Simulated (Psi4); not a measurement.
**O3LYP/aug-cc-pVDZ run of GaH3O (GaH2(OH))**

Aim: the energy change on altering one bond length of GaH3O (GaH2(OH)) at O3LYP/aug-cc-pVDZ, from 2 runs. 

Program for the calculation: Psi4 1.11.

4 further runs of the same task are left out: 3 for a known fault of the program, 1 that didn't finish.

## Step 1: The structure to begin with

GaH3O: 5 atoms, total charge 0, spin state singlet. SMILES: `[H][Ga]([H])[OH]`. Geometry: a GFN2-xTB relaxation, a rough one for these elements and not checked as a minimum.

Bond lengths: Ga1–O4 1.682 Å, Ga1–H2 1.540 Å, Ga1–H3 1.542 Å, O4–H5 0.950 Å. Angles: Ga1–O4–H5 176.5°, H2–Ga1–O4 116.1°, H3–Ga1–O4 117.9°, H2–Ga1–H3 126.0°.

## Step 2: The response to a field at O3LYP/aug-cc-pVDZ

Input file calc.inp:

```
memory 1600 mb

molecule mol {
  0 1
  Ga     0.293780     0.490920    -0.110630
  H      1.826770     0.378040    -0.207030
  H     -0.531820     1.781830    -0.280820
  O     -0.535280    -0.937360     0.210110
  H     -1.053450    -1.713430     0.388370
}

set basis aug-cc-pVDZ
set scf_type pk

energy_value, wavefunction = properties('o3lyp', properties=['dipole_polarizabilities'], return_wfn=True)
```

Launch:

```sh
$ psi4 -n 1 calc.inp calc.out
```

calc.out:

```text
[...]
  Running in c1 symmetry.
[...]
  Nuclear repulsion =  113.556993935151965
[...]
  Multiplicity = 1
[...]
  Nalpha       = 21
  Nbeta        = 21
[...]
    Number of basis functions: 86
[...]
   @RKS iter   1: -2001.34736518884370   -2.85196e+00   1.49172e-02 ADIIS/DIIS
[...]
   @RKS iter   8: -2002.22473348746939   -6.20478e-08   6.75190e-07 DIIS
[...]
    Orbital Energies [Eh]
    ---------------------
    Doubly Occupied:
       1A   -371.846575     2A    -45.768547     3A    -40.564483
       4A    -40.560035     5A    -40.559877     6A    -18.963733
       7A     -5.450237     8A     -3.755404     9A     -3.745352
      10A     -3.742641    11A     -0.956058    12A     -0.829048
      13A     -0.827623    14A     -0.824195    15A     -0.821949
      16A     -0.815995    17A     -0.519903    18A     -0.371705
      19A     -0.322964    20A     -0.301415    21A     -0.258088
[...]
  @RKS Final Energy: -2002.22473348746939
   => Energetics <=
    Nuclear Repulsion Energy =            113.5569939351519650
    One-Electron Energy =               -3015.6320390106084233
    Two-Electron Energy =                 975.4293543437566996
    DFT Exchange-Correlation Energy =     -75.5790427557697342
    Empirical Dispersion Energy =           0.0000000000000000
    VV10 Nonlocal Energy =                  0.0000000000000000
    Total Energy =                      -2002.2247334874693934
[...]
 Multipole Moments:
 ------------------------------------------------------------------------------------
     Multipole            Electronic (a.u.)      Nuclear  (a.u.)        Total (a.u.)
 ------------------------------------------------------------------------------------
 L = 1.  Multiply by 2.5417464519 to convert [e a0] to [Debye]
 Dipole X            :          1.0518645           -1.1930445           -0.1411800
 Dipole Y            :          1.8279603           -1.9808706           -0.1529103
 Dipole Z            :         -0.4090170            0.4467291            0.0377122
 Magnitude           :                                                    0.2115078
[...]
```

It took 15 s on 1 thread of Intel Xeon 6975P-C (Granite Rapids), shared host; peak memory 0.76 GiB.

## Step 3: The distorted shape

Input file input.dat:

```
memory 1600 mb

molecule {
  Ga
  H 1 R2
  H 1 R3 2 A3
  O 1 R4 2 A4 3 D4
  H 4 R5 2 A5 1 D5

  R2 = 1.54016
  R3 = 1.541762
  A3 = 125.97665
  R4 = 1.5141
  A4 = 116.11809
  D4 = 179.9887
  R5 = 0.950032
  A5 = 151.28992
  D5 = 179.85552
}

set {
  scf_type pk
}

properties('o3lyp/aug-cc-pVDZ', properties=['dipole_polarizabilities'])
print_variables()
```

Launch:

```sh
$ psi4 -i input.dat -o output.dat -n 1
```

output.dat:

```text
[...]
  Running in c1 symmetry.
[...]
  Nuclear repulsion =  122.833528388709354
[...]
  Multiplicity = 1
[...]
  Nalpha       = 21
  Nbeta        = 21
[...]
    Number of basis functions: 86
[...]
   @RKS iter   1: -2001.23290750945398   -2.43746e+00   1.56669e-02 DIIS/ADIIS
[...]
   @RKS iter   8: -2002.17991512986828   -2.31163e-07   9.07025e-07 DIIS
[...]
    Orbital Energies [Eh]
    ---------------------
    Doubly Occupied:
       1A   -371.822395     2A    -45.748162     3A    -40.543932
       4A    -40.539407     5A    -40.538230     6A    -18.974964
       7A     -5.436875     8A     -3.741590     9A     -3.734031
      10A     -3.728934    11A     -1.003067    12A     -0.818834
      13A     -0.816514    14A     -0.813122    15A     -0.810889
      16A     -0.807763    17A     -0.539747    18A     -0.356353
      19A     -0.344223    20A     -0.331031    21A     -0.251419
[...]
  @RKS Final Energy: -2002.17991512986828
   => Energetics <=
    Nuclear Repulsion Energy =            122.8335283887093539
    One-Electron Energy =               -3034.2547999825710576
    Two-Electron Energy =                 984.9000822021445174
    DFT Exchange-Correlation Energy =     -75.6587257381510199
    Empirical Dispersion Energy =           0.0000000000000000
    VV10 Nonlocal Energy =                  0.0000000000000000
    Total Energy =                      -2002.1799151298682773
[...]
 Multipole Moments:
 ------------------------------------------------------------------------------------
     Multipole            Electronic (a.u.)      Nuclear  (a.u.)        Total (a.u.)
 ------------------------------------------------------------------------------------
 L = 1.  Multiply by 2.5417464519 to convert [e a0] to [Debye]
 Dipole X            :         -0.0009956            0.0017334            0.0007378
 Dipole Y            :          1.3402056           -1.8467797           -0.5065741
 Dipole Z            :          0.6444501           -0.9471381           -0.3026880
 Magnitude           :                                                    0.5901168
[...]
```

It took 15 s on 1 thread of Intel Xeon 6975P-C (Granite Rapids), shared host; peak memory 0.76 GiB.

## Step 4: Outcome

Level: O3LYP/aug-cc-pVDZ.

```
                                                          quantity           value
                                         first shape: total energy  -2002.22473 Eh
                                        first shape: dipole moment          0.54 D
                                          first shape: HOMO energy        -7.02 eV
                                          first shape: LUMO energy        -1.36 eV
                                        first shape: HOMO–LUMO gap         5.66 eV
                           first shape: mean static polarisability      34.4 bohr³
                                     distorted shape: total energy  -2002.17992 Eh
                                    distorted shape: dipole moment          1.50 D
                                      distorted shape: HOMO energy        -6.84 eV
                                      distorted shape: LUMO energy        -1.06 eV
                                    distorted shape: HOMO–LUMO gap         5.78 eV
                       distorted shape: mean static polarisability      33.1 bohr³
energy change with the Ga1–O4 bond shortened from 1.682 to 1.514 Å        1.220 eV
```

With the Ga1–O4 bond shortened from 1.682 to 1.514 Å the energy rises by 1.22 eV (118 kJ/mol). The first shape isn't relaxed at this level, so the change isn't measured from a minimum.
